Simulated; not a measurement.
**ThN (PtS type): a single-point run**

Wanted: a converged single-point run for ThN (PtS type), and a check of what comes out. The structure is shown as the input types it.

Method: DFT PBEsol, scalar-relativistic, plane waves, PAW.

## (1) The system as given

Symmetry: P4_2/mmc, No. 131, tetragonal system. The conventional cell has a = 3.714 Å, b = 3.714 Å, c = 5.956 Å, α = 90.00°, β = 90.00°, γ = 90.00°. Th (site symmetry mmm) has 4 N at 2.38 Å as nearest neighbours. N (site symmetry -4m2) is surrounded by 4 Th at 2.38 Å.

Structure file:

```xyz
4
Lattice="3.7135 0.0000 0.0000 0.0000 3.7135 0.0000 0.0000 0.0000 5.9564" Properties=species:S:1:pos:R:3 pbc="T T T"
Th    0.0000    1.8568    0.0000
Th    1.8568    0.0000    2.9782
N     0.0000    0.0000    1.4891
N     0.0000    0.0000    4.4673
```

## (2) The calculation

The input, input.yaml:

```yaml
crystal:
  lattice:
    - [3.7135029296, 0.0, 0.0]
    - [0.0, 3.7135029296, 0.0]
    - [0.0, 0.0, 5.956425463]
  atoms:
    - { symbol: Th, position: [0.0, 0.5, 0.0] }
    - { symbol: Th, position: [0.5, 0.0, 0.5] }
    - { symbol: "N", position: [0.0, 0.0, 0.25] }
    - { symbol: "N", position: [0.0, 0.0, 0.75] }
basis:
  ecutwfc: 420
  ecutrho_ratio: 4
kpoints:
  mp_grid: { grid: [8, 8, 6] }
hamiltonian:
  xc: pbesol
scf:
  occupations: { method: gaussian, width: 0.05 }
  mixing: { algorithm: anderson, beta: 1.5, ndim: 1, preconditioner: none }
  max_iter: 100
output:
  forces: true
  stress: true
```

The run is started by

```sh
dft run input.yaml --threads 4 --pin off --max-ram 4096MiB --backend cpu --events-out ev --progress --plain --runs-dir out
```

The log of the run:

```text
Error: invalid value for `scf.mixing.beta`: must be finite and in (0, 1]; got 1.5
```

Run time: 0.03 s. Hardware: 4 threads of Arm Neoverse N1, shared host; peak memory 0.037 GiB.

## (3) Diagnosis

The program refused the input before any cycle. It says: «invalid value for `scf.mixing.beta`: must be finite and in (0, 1]; got 1.5»

The program checks this value's range before starting, and it fails the check.

What to do: set an allowed value.

## (4) Summary of results

| quantity | value |
| --- | --- |
| ending | refused |
| cause | value out of range |

In words: No usable result came of this input.
